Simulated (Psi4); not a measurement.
# SiHClOF (SMILES O[Si](F)Cl) at UM06-L/cc-pVTZ (sweep point 5)

What is the vertical ionisation energy of SiHClOF at UM06-L/cc-pVTZ (sweep point 5)? 

Program for the calculation: Psi4 1.11.

4 further runs of the same task are left out: 4 set aside as unsound or not needed.

## (1) The structure to begin with

The species is SiHClOF (5 atoms), meant as a doublet with charge 0. SMILES: `O[Si](F)Cl`. The shape is that of a PBE0-D4/def2-TZVP optimisation. This is one conformer, not always the lowest.

Bond lengths: O1–Si2 1.630 Å, Si2–F3 1.596 Å, Si2–Cl4 2.040 Å, O1–H5 0.960 Å. Angles: O1–Si2–F3 109.7°, O1–Si2–Cl4 106.8°, F3–Si2–Cl4 108.8°, Si2–O1–H5 117.9°.

## (2) The energy at UM06-L/cc-pVTZ (sweep point 5)

clfhosi.dat reads:

```
memory 1.6 GB

molecule {
  0 2
  O     -0.003500     1.141300    -0.013500
  Si     0.078300    -0.426700     0.425700
  F      0.979500    -1.232100    -0.616800
  Cl    -1.825100    -1.157700     0.353200
  H      0.820600     1.601600    -0.189800
  units angstrom
  symmetry c1
}

set globals {
  basis cc-pVTZ
  reference uks
  puream true
  scf_type pk
  dft_radial_points 99
  dft_spherical_points 590
  d_convergence 1e-06
  e_convergence 1e-06
  maxiter 150
}

E, wfn = energy('m06-l', return_wfn=True)
```

Started as:

```bash
psi4 -n 1 clfhosi.dat clfhosi.out
```

clfhosi.out:

```text
[...]
  Running in c1 symmetry.
[...]
  Nuclear repulsion =  217.611250474468363
[...]
  Multiplicity = 2
[...]
  Nalpha       = 25
  Nbeta        = 24
[...]
    Number of basis functions: 142
[...]
   @UKS iter   1:  -925.28086635355862   -1.35109e-01   6.05353e-03 DIIS/ADIIS
[...]
   @UKS iter  10:  -925.53005344440237   -1.69629e-07   8.20401e-07 DIIS
[...]
   @S^2 Observed:                7.523735530E-01
[...]
    Orbital Energies [Eh]
    ---------------------
    Alpha Occupied:
       1A   -101.198849     2A    -65.922539     3A    -24.510513
       4A    -19.007334     5A     -9.417147     6A     -7.123765
       7A     -7.117503     8A     -7.117103     9A     -5.322377
      10A     -3.633255    11A     -3.632370    12A     -3.631003
      13A     -1.185283    14A     -1.019317    15A     -0.808057
      16A     -0.552946    17A     -0.489073    18A     -0.426106
      19A     -0.416201    20A     -0.398574    21A     -0.369937
      22A     -0.339849    23A     -0.318459    24A     -0.315225
      25A     -0.210146
    Alpha Virtual:
[...]
  @UKS Final Energy:  -925.53005344440237
   => Energetics <=
    Nuclear Repulsion Energy =            217.6112504744683633
    One-Electron Energy =               -1714.1175930852207330
    Two-Electron Energy =                 639.7093060903667947
    DFT Exchange-Correlation Energy =     -68.7330169240167521
    Empirical Dispersion Energy =           0.0000000000000000
    VV10 Nonlocal Energy =                  0.0000000000000000
    Total Energy =                       -925.5300534444023697
[...]
 Multipole Moments:
 ------------------------------------------------------------------------------------
     Multipole            Electronic (a.u.)      Nuclear  (a.u.)        Total (a.u.)
 ------------------------------------------------------------------------------------
 L = 1.  Multiply by 2.5417464519 to convert [e a0] to [Debye]
 Dipole X            :         -0.5431297            1.1356705            0.5925408
 Dipole Y            :         -2.6834995            3.2137269            0.5302273
 Dipole Z            :         -0.0431686            0.1995461            0.1563775
 Magnitude           :                                                    0.8103700
[...]
```

Wall time 46 s (1 thread of Intel Xeon 6975P-C (Granite Rapids), shared host); peak memory 1.3 GiB.

## (3) The singlet cation at the same level

input.dat reads:

```
memory 1600 MB

molecule {
  1 1
  O     -0.003500     1.141300    -0.013500
  Si     0.078300    -0.426700     0.425700
  F      0.979500    -1.232100    -0.616800
  Cl    -1.825100    -1.157700     0.353200
  H      0.820600     1.601600    -0.189800
  units angstrom
  symmetry c1
}

set puream true
set scf_type pk
set dft_radial_points 99
set dft_spherical_points 590
set d_convergence 1e-06
set e_convergence 1e-06

E, wfn = energy('m06-l/cc-pVTZ', return_wfn=True)
print_variables()
```

Started as:

```bash
psi4 input.dat output.dat -n 1
```

output.dat:

```text
[...]
  Running in c1 symmetry.
[...]
  Nuclear repulsion =  217.611250474468363
[...]
  Multiplicity = 1
[...]
  Nalpha       = 24
  Nbeta        = 24
[...]
    Number of basis functions: 142
[...]
   @RKS iter   1:  -924.96481039791331    1.80947e-01   5.71570e-03 ADIIS/DIIS
[...]
   @RKS iter  10:  -925.20039152884522   -2.01140e-07   4.37038e-07 DIIS
[...]
    Orbital Energies [Eh]
    ---------------------
    Doubly Occupied:
       1A   -101.456366     2A    -66.234291     3A    -24.766160
       4A    -19.270157     5A     -9.670319     6A     -7.379275
       7A     -7.369978     8A     -7.368914     9A     -5.628141
      10A     -3.941961    11A     -3.936147    12A     -3.934476
      13A     -1.429428    14A     -1.265551    15A     -1.045446
      16A     -0.797337    17A     -0.730978    18A     -0.665523
      19A     -0.655096    20A     -0.638076    21A     -0.611102
      22A     -0.579154    23A     -0.548827    24A     -0.543058
[...]
  @RKS Final Energy:  -925.20039152884522
   => Energetics <=
    Nuclear Repulsion Energy =            217.6112504744683633
    One-Electron Energy =               -1701.4064639484306554
    Two-Electron Energy =                 626.9554932622402248
    DFT Exchange-Correlation Energy =     -68.3606713171231206
    Empirical Dispersion Energy =           0.0000000000000000
    VV10 Nonlocal Energy =                  0.0000000000000000
    Total Energy =                       -925.2003915288452163
[...]
 Multipole Moments:
 ------------------------------------------------------------------------------------
     Multipole            Electronic (a.u.)      Nuclear  (a.u.)        Total (a.u.)
 ------------------------------------------------------------------------------------
 L = 1.  Multiply by 2.5417464519 to convert [e a0] to [Debye]
 Dipole X            :         -0.1202702            1.1356705            1.0154003
 Dipole Y            :         -2.5012362            3.2137269            0.7124906
 Dipole Z            :          0.7193796            0.1995461            0.9189256
 Magnitude           :                                                    1.5437309
[...]
```

It took 35 s on 1 thread of Intel Xeon 6975P-C (Granite Rapids), shared host; peak memory 1.3 GiB.

## (4) Summary of results

At UM06-L/cc-pVTZ (sweep point 5):

| quantity | value |
| --- | --- |
| doublet SiHClOF: total energy | -925.53005 Eh |
| doublet SiHClOF: dipole moment | 2.06 D |
| doublet SiHClOF: HOMO energy (highest over α and β) | -5.72 eV |
| doublet SiHClOF: LUMO energy (lowest over α and β) | -3.63 eV |
| doublet SiHClOF: ⟨S²⟩ | 0.752 |
| singlet cation: total energy | -925.20039 Eh |
| singlet cation: HOMO energy | -14.78 eV |
| singlet cation: LUMO energy | -12.00 eV |
| singlet cation: HOMO–LUMO gap | 2.77 eV |
| vertical ionisation energy (to the singlet cation) | 8.971 eV |

What this shows: Removing an electron at fixed nuclei costs 8.97 eV (866 kJ/mol). Only the singlet of the ionised species was computed; a triplet could lie lower.
